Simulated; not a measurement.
# C3H6BFSi: geometry optimisation

The task: find the minimum of C3H6BFSi nearest to the start.

Method: RKS PBE0-D4/def2-SVP; program: unnamed code.

### 1 The system as given

SMILES `CB1C=C(F)[SiH2]1`, 12 atoms, charge 0, spin multiplicity 1.

Atoms are counted from 1 here; the program's logs count them from 0.

Bond lengths: C1–B2 1.561 Å, C1–H7 1.109 Å, C1–H8 1.111 Å, C1–H9 1.115 Å, B2–C3 1.546 Å, B2–Si6 2.048 Å, C3–C4 1.377 Å, C3–H10 1.106 Å, C4–F5 1.332 Å, C4–Si6 1.917 Å, Si6–H11 1.509 Å, Si6–H12 1.509 Å. Angles: B2–C1–H7 114.7°, B2–C1–H8 111.7°, B2–C1–H9 108.2°, H7–C1–H8 109.2°, H7–C1–H9 107.8°, H8–C1–H9 104.6°, C1–B2–C3 132.2°, C1–B2–Si6 138.8°, C3–B2–Si6 88.9°, B2–C3–C4 101.6°, B2–C3–H10 133.4°, C4–C3–H10 125.0°, C3–C4–F5 125.2°, C3–C4–Si6 99.7°, F5–C4–Si6 135.0°, B2–Si6–C4 69.7°, B2–Si6–H11 123.3°, B2–Si6–H12 122.9° and more.

Geometry (Å):

| atom | x (Å) | y (Å) | z (Å) |
| --- | --- | --- | --- |
| C1 | -0.24300 | -0.61182 | 1.92290 |
| B2 | -0.00079 | -0.11037 | 0.46424 |
| C3 | 0.75926 | 1.11172 | -0.10102 |
| C4 | 0.54205 | 0.97166 | -1.45390 |
| F5 | 0.99798 | 1.79691 | -2.39492 |
| Si6 | -0.50897 | -0.63189 | -1.44955 |
| H7 | 0.33781 | -0.07515 | 2.70058 |
| H8 | -0.05929 | -1.70375 | 2.01841 |
| H9 | -1.32600 | -0.48698 | 2.15904 |
| H10 | 1.34231 | 1.92761 | 0.36626 |
| H11 | -1.89757 | -0.45849 | -2.01545 |
| H12 | 0.13321 | -1.78455 | -2.18269 |

### 2 Relaxation

File input.yaml:

```yaml
crystal:
  periodic: [false, false, false]
  atoms:
    - { symbol: C, position_ang: [-0.243003, -0.611818, 1.922898] }
    - { symbol: B, position_ang: [-0.000789, -0.110367, 0.464236] }
    - { symbol: C, position_ang: [0.759265, 1.111724, -0.101021] }
    - { symbol: C, position_ang: [0.54205, 0.971656, -1.453903] }
    - { symbol: F, position_ang: [0.997982, 1.796912, -2.394919] }
    - { symbol: Si, position_ang: [-0.508969, -0.631895, -1.449547] }
    - { symbol: H, position_ang: [0.337807, -0.075148, 2.70058] }
    - { symbol: H, position_ang: [-0.059288, -1.703752, 2.018412] }
    - { symbol: H, position_ang: [-1.326001, -0.48698, 2.159043] }
    - { symbol: H, position_ang: [1.342305, 1.927607, 0.366263] }
    - { symbol: H, position_ang: [-1.897566, -0.458487, -2.015453] }
    - { symbol: H, position_ang: [0.133207, -1.784553, -2.182689] }
basis:
  gaussian: { orbitals: def2-SVP }
hamiltonian:
  xc: pbe0
  dispersion: d4
output:
  forces: true
relax:
  f_tol: 0.003
  max_steps: 120
```

Run with:

```console
> dft run input.yaml --threads 1 --pin off --max-ram 2560MiB --backend cpu --events-out ev --progress --plain --runs-dir out
```

Standard output, cut to the lines that bear on the results:

```text
Warning: RAYON_NUM_THREADS=1 ignored (pool sized by the plan → 1); use --threads N
[...]
Functional definition: PBE0
[...]
1304 factors; integrals over basis functions are off by at most 3.8e-4 eV
[...]
mean field -14460.19753303 eV, -531.4024578649 hartree, gradient 1.7e-5 eV, S^2 0.000000; 0 other end points of the search recorded, 0 dependent functions left out
[...]
reference -14460.19756129 eV, -531.4024589033 hartree; 26, 26 occupied and 92, 92 virtual orbitals, 1304 factors
relax step   1: F+E_penalty+E_count = -14460.42291714 eV  Δ(F+E_penalty+E_count) = +0.000e0 eV  max|allowed force component| = 5.107e-1 eV/Å  Δτ_max = 0.0000 Å  (28 SCF iters, accepted)
[...]
relax step   5: F+E_penalty+E_count = -14460.44403300 eV  Δ(F+E_penalty+E_count) = -6.713e-5 eV  max|allowed force component| = 6.999e-3 eV/Å  Δτ_max = 0.0029 Å  (24 SCF iters, accepted)
[...]
relax step   6: F+E_penalty+E_count = -14460.44403672 eV  Δ(F+E_penalty+E_count) = -3.719e-6 eV  max|allowed force component| = 2.427e-3 eV/Å  Δτ_max = 0.0006 Å  (20 SCF iters, accepted)
1304 factors; integrals over basis functions are off by at most 3.6e-4 eV
mean field -14460.21771951 eV, -531.4031997042 hartree, gradient 2.9e-5 eV, S^2 0.000000; 1 other end points of the search recorded, 0 dependent functions left out
[...]
reference -14460.21774764 eV, -531.4032007382 hartree; 26, 26 occupied and 92, 92 virtual orbitals, 1304 factors
Total energy: -14460.44406485 eV, -531.4115177423 hartree
Atom 0 at    -0.243698    -0.609980     1.916965 Å, force     0.000447     0.000421     0.000931 eV/Å
Atom 1 at    -0.005663    -0.115043     0.459588 Å, force    -0.001284    -0.000975     0.001909 eV/Å
Atom 2 at     0.751550     1.103272    -0.104977 Å, force     0.001019     0.001696    -0.001668 eV/Å
Atom 3 at     0.541613     0.965910    -1.446406 Å, force    -0.001379    -0.002427     0.001096 eV/Å
Atom 4 at     0.996317     1.783116    -2.373526 Å, force     0.000779     0.000548    -0.000719 eV/Å
Atom 5 at    -0.504321    -0.624057    -1.448558 Å, force     0.000549     0.001068    -0.000652 eV/Å
Atom 6 at     0.335073    -0.069848     2.681247 Å, force     0.000031    -0.000065     0.000135 eV/Å
Atom 7 at    -0.050774    -1.691073     2.014065 Å, force     0.000415    -0.000070    -0.000548 eV/Å
Atom 8 at    -1.317224    -0.487782     2.152633 Å, force    -0.000003    -0.000130    -0.000811 eV/Å
Atom 9 at     1.328642     1.913094     0.360216 Å, force    -0.000393    -0.000090     0.000539 eV/Å
Atom 10 at    -1.884341    -0.450473    -2.005168 Å, force    -0.000002     0.000165    -0.000065 eV/Å
Atom 11 at     0.129826    -1.772237    -2.172177 Å, force    -0.000179    -0.000139    -0.000147 eV/Å
Dipole moment:    -0.036190    -0.064751     0.248931 e Å
```

Run time: 38 s. Hardware: 1 thread of Arm Neoverse V2, shared host; peak memory 0.28 GiB.

Step by step:

| step | energy from step 1 (eV) | largest force component (eV/Å) |
| --- | --- | --- |
| 1 | 0.0000 | 0.5107 |
| 2 | -0.0191 | 0.1948 |
| 3 | -0.0210 | 0.0316 |
| 4 | -0.0210 | 0.0347 |
| 5 | -0.0211 | 0.0070 |
| 6 | -0.0211 | 0.0024 |

Bond lengths before and after, largest changes first:

| bond | before (Å) | after (Å) | change (Å) |
| --- | --- | --- | --- |
| C4–F5 | 1.332 | 1.317 | -0.015 |
| C4–Si6 | 1.917 | 1.903 | -0.014 |
| C3–C4 | 1.377 | 1.365 | -0.013 |
| Si6–H12 | 1.509 | 1.498 | -0.011 |
| Si6–H11 | 1.509 | 1.498 | -0.011 |
| B2–Si6 | 2.048 | 2.037 | -0.011 |
| C1–H9 | 1.115 | 1.106 | -0.010 |
| C1–H8 | 1.111 | 1.102 | -0.009 |

### 3 What came out

| quantity | value |
| --- | --- |
| energy gained | 0.0211 eV |
| root mean square move | 0.016 Å |
| dipole moment | 1.25 D |

In words: Bond lengths: C1–B2 1.557 Å, C1–H7 1.100 Å, C1–H8 1.102 Å, C1–H9 1.106 Å, B2–C3 1.542 Å, B2–Si6 2.037 Å, C3–C4 1.365 Å, C3–H10 1.098 Å, C4–F5 1.317 Å, C4–Si6 1.903 Å, Si6–H11 1.498 Å, Si6–H12 1.498 Å. Angles: B2–C1–H7 114.4°, B2–C1–H8 111.5°, B2–C1–H9 108.2°, H7–C1–H8 109.2°, H7–C1–H9 108.0°, H8–C1–H9 105.0°, C1–B2–C3 132.0°, C1–B2–Si6 139.4°, C3–B2–Si6 88.5°, B2–C3–C4 101.8°, B2–C3–H10 133.3°, C4–C3–H10 124.9°, C3–C4–F5 125.2°, C3–C4–Si6 99.8°, F5–C4–Si6 135.0°, B2–Si6–C4 69.9°, B2–Si6–H11 123.0°, B2–Si6–H12 122.7° and more. No frequencies were computed here.
